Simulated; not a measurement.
**C3H6OSi: molecular dynamics**

Aim: follow the molecule's vibrations and see whether its bonds hold. The start is relaxed first. Runs: 235 steps of 0.5 fs under a Langevin thermostat at 2000 K; 40 steps of 4 fs under a Langevin thermostat at 500 K. SMILES of the start: O=C=CC[SiH3].

Method: UKS PBE0/STO-3G.

### 1 The starting structure

Bond lengths: O1–C2 1.145 Å, C2–C3 1.291 Å, C3–C4 1.465 Å, C4–Si5 1.873 Å, C3–H6 1.122 Å, C4–H7 1.069 Å, C4–H8 1.125 Å, Si5–H9 1.422 Å, Si5–H10 1.501 Å, Si5–H11 1.476 Å. Angles (14 of 16 angles, heavy atoms first): O1–C2–C3 178.1°, C2–C3–C4 129.9°, C3–C4–Si5 116.3°, C2–C3–H6 115.8°, C4–C3–H6 114.4°, C3–C4–H7 112.0°, C3–C4–H8 106.3°, Si5–C4–H7 110.6°, Si5–C4–H8 105.5°, C4–Si5–H9 111.1°, C4–Si5–H10 110.4°, C4–Si5–H11 106.6°, H7–C4–H8 105.1°, H9–Si5–H10 110.1°.

As a file:

```xyz
11

O    -1.0869    0.1094    3.0608
C    -0.3906   -0.0415    2.1640
C     0.4066   -0.2494    1.1697
C     0.1122   -0.7124   -0.1888
Si   -0.0743    0.6155   -1.4963
H     1.4952   -0.0698    1.3717
H     0.7972   -1.4664   -0.5130
H    -0.8871   -1.2269   -0.1379
H    -0.4339    0.0521   -2.7512
H    -1.0999    1.6264   -1.0727
H     1.2268    1.3060   -1.5857
```

### 2 Relaxing the start

input.yaml reads:

```yaml
crystal:
  periodic: [false, false, false]
  atoms:
    - { symbol: O, position_ang: [-1.0869, 0.1094, 3.0608] }
    - { symbol: C, position_ang: [-0.3906, -0.0415, 2.164] }
    - { symbol: C, position_ang: [0.4066, -0.2494, 1.1697] }
    - { symbol: C, position_ang: [0.1122, -0.7124, -0.1888] }
    - { symbol: Si, position_ang: [-0.0743, 0.6155, -1.4963] }
    - { symbol: H, position_ang: [1.4952, -0.0698, 1.3717] }
    - { symbol: H, position_ang: [0.7972, -1.4664, -0.513] }
    - { symbol: H, position_ang: [-0.8871, -1.2269, -0.1379] }
    - { symbol: H, position_ang: [-0.4339, 0.0521, -2.7512] }
    - { symbol: H, position_ang: [-1.0999, 1.6264, -1.0727] }
    - { symbol: H, position_ang: [1.2268, 1.306, -1.5857] }
magnetization:
  spin_polarized: true
basis:
  gaussian: { orbitals: STO-3G }
hamiltonian:
  xc: pbe0
relax:
  f_tol: 0.02
  max_steps: 40
```

Started as:

```console
> dft run input.yaml --threads 1 --pin off --max-ram 2048MiB --backend cpu --events-out ev --progress --plain --runs-dir out
```

Standard output, cut to the lines that bear on the results:

```text
Warning: RAYON_NUM_THREADS=1 ignored (pool sized by the plan → 1); use --threads N
[...]
Functional definition: PBE0
[...]
508 factors; integrals over basis functions are off by at most 1.2e-5 eV
[...]
mean field -12964.62467035 eV, -476.4411688970 hartree, gradient 1.2e-5 eV, S^2 0.000000; 0 other end points of the search recorded, 0 dependent functions left out
[...]
reference -12964.62468594 eV, -476.4411694701 hartree; 23, 23 occupied and 12, 12 virtual orbitals, 508 factors
relax step   1: F+E_penalty+E_count = -12964.62467035 eV  Δ(F+E_penalty+E_count) = +0.000e0 eV  max|allowed force component| = 7.104e0 eV/Å  Δτ_max = 0.0000 Å  (27 SCF iters, accepted)
[...]
relax step   4: F+E_penalty+E_count = -12965.21897875 eV  Δ(F+E_penalty+E_count) = -6.444e-3 eV  max|allowed force component| = 3.629e-1 eV/Å  Δτ_max = 0.0449 Å  (31 SCF iters, accepted)
[...]
relax step   7: F+E_penalty+E_count = -12965.23065533 eV  Δ(F+E_penalty+E_count) = -1.112e-3 eV  max|allowed force component| = 5.161e-2 eV/Å  Δτ_max = 0.0497 Å  (30 SCF iters, accepted)
[...]
relax step  10: F+E_penalty+E_count = -12965.23216400 eV  Δ(F+E_penalty+E_count) = -1.568e-4 eV  max|allowed force component| = 9.146e-2 eV/Å  Δτ_max = 0.0299 Å  (31 SCF iters, accepted)
[...]
relax step  12: F+E_penalty+E_count = -12965.23247975 eV  Δ(F+E_penalty+E_count) = +1.112e-5 eV  max|allowed force component| = 3.153e-2 eV/Å  Δτ_max = 0.0018 Å  (25 SCF iters, rejected (line search))
[...]
relax step  13: F+E_penalty+E_count = -12965.23251288 eV  Δ(F+E_penalty+E_count) = -2.201e-5 eV  max|allowed force component| = 2.170e-3 eV/Å  Δτ_max = 0.0009 Å  (23 SCF iters, accepted)
508 factors; integrals over basis functions are off by at most 1.2e-5 eV
[...]
mean field -12965.23251288 eV, -476.4635066982 hartree, gradient 5.6e-5 eV, S^2 0.000000; 1 other end points of the search recorded, 0 dependent functions left out
[...]
reference -12965.23252848 eV, -476.4635072712 hartree; 23, 23 occupied and 12, 12 virtual orbitals, 508 factors
Total energy: -12965.23252848 eV, -476.4635072712 hartree
Atom 0 at    -1.059238    -0.186805     3.231038 Å, force     0.000371     0.000413     0.000425 eV/Å
Atom 1 at    -0.338869    -0.173201     2.251580 Å, force    -0.001152    -0.000564    -0.000599 eV/Å
Atom 2 at     0.431272    -0.147283     1.176116 Å, force    -0.001292    -0.001268     0.000633 eV/Å
Atom 3 at    -0.003753    -0.694604    -0.179640 Å, force     0.000903     0.002170    -0.001440 eV/Å
Atom 4 at    -0.015389     0.621896    -1.528361 Å, force    -0.000734    -0.000079     0.000037 eV/Å
Atom 5 at     1.431393     0.280908     1.282079 Å, force     0.001140     0.000797    -0.000567 eV/Å
Atom 6 at     0.673679    -1.510082    -0.477857 Å, force     0.000635    -0.001100     0.000484 eV/Å
Atom 7 at    -1.004465    -1.137004    -0.091170 Å, force    -0.000238    -0.000146     0.000673 eV/Å
Atom 8 at    -0.366212     0.021456    -2.793653 Å, force    -0.000114     0.000012    -0.000255 eV/Å
Atom 9 at    -0.976884     1.649560    -1.211266 Å, force     0.000178    -0.000048     0.000400 eV/Å
Atom 10 at     1.293765     1.218159    -1.638266 Å, force     0.000303    -0.000188     0.000209 eV/Å
Dipole moment:     0.095037    -0.017654    -0.193905 e Å
```

Wall time 38 s (1 thread of Arm Neoverse V2, shared host); peak memory 0.14 GiB.

The steps of the relaxation:

```tsv
step	energy from step 1 (eV)	largest force component (eV/Å)
1	0.0000	7.1040
2	-0.5632	1.0946
3	-0.5879	0.4297
4	-0.5943	0.3629
5	-0.6015	0.1557
6	-0.6049	0.0383
7	-0.6060	0.0516
8	-0.6067	0.0424
9	-0.6073	0.0692
10	-0.6075	0.0915
11	-0.6078	0.0292
12x	-0.6078	0.0315
13	-0.6078	0.0022
```

Step 1 is the start. 1 step was tried and not accepted (marked x).

After: Bond lengths: O1–C2 1.216 Å, C2–C3 1.323 Å, C3–C4 1.525 Å, C4–Si5 1.885 Å, C3–H6 1.093 Å, C4–H7 1.101 Å, C4–H8 1.098 Å, Si5–H9 1.444 Å, Si5–H10 1.443 Å, Si5–H11 1.443 Å. Angles (14 of 16 angles, heavy atoms first): O1–C2–C3 179.1°, C2–C3–C4 123.3°, C3–C4–Si5 112.8°, C2–C3–H6 117.5°, C4–C3–H6 119.2°, C3–C4–H7 109.3°, C3–C4–H8 109.4°, Si5–C4–H7 109.1°, Si5–C4–H8 109.5°, C4–Si5–H9 109.8°, C4–Si5–H10 110.1°, C4–Si5–H11 109.7°, H7–C4–H8 106.5°, H9–Si5–H10 109.1°.

### 3 Run 1

235 steps of 0.5 fs under a Langevin thermostat at 2000 K, from the relaxed start.

input.yaml reads:

```yaml
crystal:
  periodic: [false, false, false]
  atoms:
    - { symbol: O, position_ang: [-1.059238, -0.186805, 3.231038] }
    - { symbol: C, position_ang: [-0.338869, -0.173201, 2.25158] }
    - { symbol: C, position_ang: [0.431272, -0.147283, 1.176116] }
    - { symbol: C, position_ang: [-0.003753, -0.694604, -0.17964] }
    - { symbol: Si, position_ang: [-0.015389, 0.621896, -1.528361] }
    - { symbol: H, position_ang: [1.431393, 0.280908, 1.282079] }
    - { symbol: H, position_ang: [0.673679, -1.510082, -0.477857] }
    - { symbol: H, position_ang: [-1.004465, -1.137004, -0.09117] }
    - { symbol: H, position_ang: [-0.366212, 0.021456, -2.793653] }
    - { symbol: H, position_ang: [-0.976884, 1.64956, -1.211266] }
    - { symbol: H, position_ang: [1.293765, 1.218159, -1.638266] }
magnetization:
  spin_polarized: true
basis:
  gaussian: { orbitals: STO-3G }
hamiltonian:
  xc: pbe0
md:
  timestep: 0.5
  n_steps: 235
  ensemble: nvt_langevin
  temperature: 2000.0
  initial_velocities: maxwell_boltzmann
  seed: 647274
  friction: 0.001
```

Started as:

```console
> dft run input.yaml --threads 1 --pin off --max-ram 2048MiB --backend cpu --events-out ev --progress --plain --runs-dir out
```

Standard output, cut to the lines that bear on the results:

```text
Warning: RAYON_NUM_THREADS=1 ignored (pool sized by the plan → 1); use --threads N
[...]
[... 1 set-up line as earlier in the session ...]
[...]
506 factors; integrals over basis functions are off by at most 1.3e-5 eV
[...]
mean field -12965.23251526 eV, -476.4635067855 hartree, gradient 7.0e-5 eV, S^2 0.000000; 0 other end points of the search recorded, 0 dependent functions left out
[...]
reference -12965.23253081 eV, -476.4635073570 hartree; 23, 23 occupied and 12, 12 virtual orbitals, 506 factors
md step     0: t =     0.00 fs  T =  1818.2 K  F+E_penalty+E_count = -12965.23251526 eV  E_kin = 2.585200 eV  (27 SCF iters)
[...]
md step    29: t =    14.50 fs  T =  1471.6 K  F+E_penalty+E_count = -12964.55874599 eV  E_kin = 2.092361 eV  (31 SCF iters)
[...]
md step    58: t =    29.00 fs  T =  1473.8 K  F+E_penalty+E_count = -12964.28691223 eV  E_kin = 2.095596 eV  (32 SCF iters)
[...]
md step    87: t =    43.50 fs  T =  1214.0 K  F+E_penalty+E_count = -12963.98394050 eV  E_kin = 1.726116 eV  (33 SCF iters)
[...]
md step   114: t =    57.00 fs  T =  1121.4 K  F+E_penalty+E_count = -12963.89891772 eV  E_kin = 1.594412 eV  (31 SCF iters)
md step   115: t =    57.50 fs  T =  1141.8 K  F+E_penalty+E_count = -12963.92998516 eV  E_kin = 1.623546 eV  (31 SCF iters)
```

### 4 More of the same log: dynamics from the start

The log, continued, cut to the lines that bear on the results:

```text
md step   116: t =    58.00 fs  T =  1165.8 K  F+E_penalty+E_count = -12963.94704811 eV  E_kin = 1.657670 eV  (31 SCF iters)
[...]
md step   146: t =    73.00 fs  T =  1053.9 K  F+E_penalty+E_count = -12963.72677127 eV  E_kin = 1.498428 eV  (32 SCF iters)
[...]
md step   176: t =    88.00 fs  T =  1284.3 K  F+E_penalty+E_count = -12963.95309830 eV  E_kin = 1.826150 eV  (31 SCF iters)
[...]
md step   206: t =   103.00 fs  T =   983.1 K  F+E_penalty+E_count = -12963.41999935 eV  E_kin = 1.397848 eV  (30 SCF iters)
[...]
md step   234: t =   117.00 fs  T =  1274.3 K  F+E_penalty+E_count = -12964.05766841 eV  E_kin = 1.811873 eV  (32 SCF iters)
[...]
md step   235: t =   117.50 fs  T =  1258.7 K  F+E_penalty+E_count = -12964.02549458 eV  E_kin = 1.789720 eV  (29 SCF iters)
Total energy: -12964.02550960 eV, -476.4191501458 hartree
[...]
Atom 1 at    -0.976831    -0.094089     2.038608 Å, force     1.584264    -2.247445     1.627978 eV/Å
Atom 2 at    -0.483560     0.338578     0.850969 Å, force    -2.361538     0.058354     3.442577 eV/Å
Atom 3 at     0.747699    -0.191350     0.306767 Å, force     3.951636    -0.281421    -1.530723 eV/Å
Atom 4 at     0.957907     0.070910    -1.624112 Å, force    -1.746581     0.531977     3.760151 eV/Å
Atom 5 at    -0.837413     1.267291     0.530822 Å, force    -1.048637     1.927600    -1.014603 eV/Å
Atom 6 at     1.705208     0.187582     0.812008 Å, force    -1.449992    -0.044897    -0.555393 eV/Å
Atom 7 at     0.777628    -1.236256     0.529352 Å, force     0.126467    -1.453821    -0.009523 eV/Å
Atom 8 at     1.227098    -1.237742    -2.070056 Å, force    -0.162900    -0.698281    -1.076606 eV/Å
Atom 9 at    -0.349816     0.749110    -1.831724 Å, force     1.157924    -0.505775    -1.011521 eV/Å
Atom 10 at     2.136916     0.853504    -1.654132 Å, force     0.433538     0.684364    -0.770536 eV/Å
Dipole moment:     0.092859     0.102281    -0.374499 e Å
```

Run time: 10 min. Hardware: 1 thread of Arm Neoverse V2, shared host; peak memory 0.13 GiB.

### 5 The trajectory

One step in 12; energies are changes from step 0:

```tsv
time (fs)	T (K)	potential energy change (meV/atom)
0.0	1818	0.0
6.0	992	121.2
12.0	1220	90.2
18.0	1290	90.4
24.0	1158	118.7
30.0	1448	84.9
36.0	1197	113.1
42.0	1067	129.6
48.0	1126	123.9
54.0	1054	129.0
60.0	1132	124.7
66.0	1073	127.6
72.0	876	158.5
78.0	1464	88.5
84.0	707	195.1
90.0	1080	143.7
96.0	1220	120.7
102.0	1032	159.0
108.0	1103	153.9
114.0	1150	120.4
117.5	1259	109.7
```

time (fs), T (K) and a bar:
```
      0.0       1818 ##############################
      5.0       1101 #########
     10.0        936 ####
     15.5       1361 ################
     20.5        989 #####
     25.5       1142 ##########
     30.5       1430 ##################
     36.0       1197 ############
     41.0        900 ###
     46.0        948 ####
     51.0       1264 ##############
     56.0       1089 ########
     61.5       1297 ###############
     66.5       1113 #########
     71.5        809 
     76.5       1383 #################
     81.5       1401 ##################
     87.0       1251 #############
     92.0       1447 ###################
     97.0       1180 ###########
    102.0       1032 #######
    107.5       1147 ##########
    112.5       1429 ##################
    117.5       1259 #############
```

[end of part 1 of 2]
